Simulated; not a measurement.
# KNaICl: energy and stress against strain

Program: an electronic-structure code. Level of theory: DFT LDA, scalar-relativistic, plane waves, PAW. These are calculated values, not measurements.

## Step 1: The structure to begin with

Symmetry: P4/mmm, No. 123, tetragonal system. Conventional cell: a = 4.510 Å, b = 4.510 Å, c = 6.819 Å, α = 90.00°, β = 90.00°, γ = 90.00°. Around K (site symmetry 4/mmm) lie 4 Cl at 3.19 Å and 2 I at 3.41 Å. Na (site symmetry 4/mmm) is surrounded by 4 I at 3.19 Å and 2 Cl at 3.41 Å. I (site symmetry 4/mmm) has 4 Na at 3.19 Å and 2 K at 3.41 Å as nearest neighbours. Cl (site symmetry 4/mmm) is surrounded by 4 K at 3.19 Å and 2 Na at 3.41 Å.

Structure file:

```
CELL_PARAMETERS angstrom
4.51040 0.00000 0.00000
0.00000 4.51040 0.00000
0.00000 0.00000 6.81906
ATOMIC_POSITIONS crystal
K 0.50000 0.50000 0.50000
Na 0.00000 0.00000 0.00000
I 0.50000 0.50000 0.00000
Cl 0.00000 0.00000 0.50000
```

The structure comes from the Materials Project (structure only). Such an entry need not be the stable form.

## Step 2: A first look on a coarse mesh

File input.yaml:

```yaml
crystal:
  lattice:
    - [4.5104, 0.0, 0.0]
    - [0.0, 4.5104, 0.0]
    - [0.0, 0.0, 6.819064]
  atoms:
    - { symbol: K, position: [0.5, 0.5, 0.5] }
    - { symbol: Na, position: [0.0, 0.0, 0.0] }
    - { symbol: I, position: [0.5, 0.5, 0.0] }
    - { symbol: Cl, position: [0.0, 0.0, 0.5] }
basis:
  ecutwfc: 420
kpoints:
  mp_grid: { grid: [4, 4, 4] }
hamiltonian:
  xc: lda
scf:
  occupations: { method: gaussian, width: 0.1 }
output:
  forces: true
  stress: true
  eigenvalues: true
```

**Question.** How long does this run take on 1 thread of an x86-64 CPU, shared host, and how much memory does it need?

About 4 s, with a peak of 0.45 GiB.
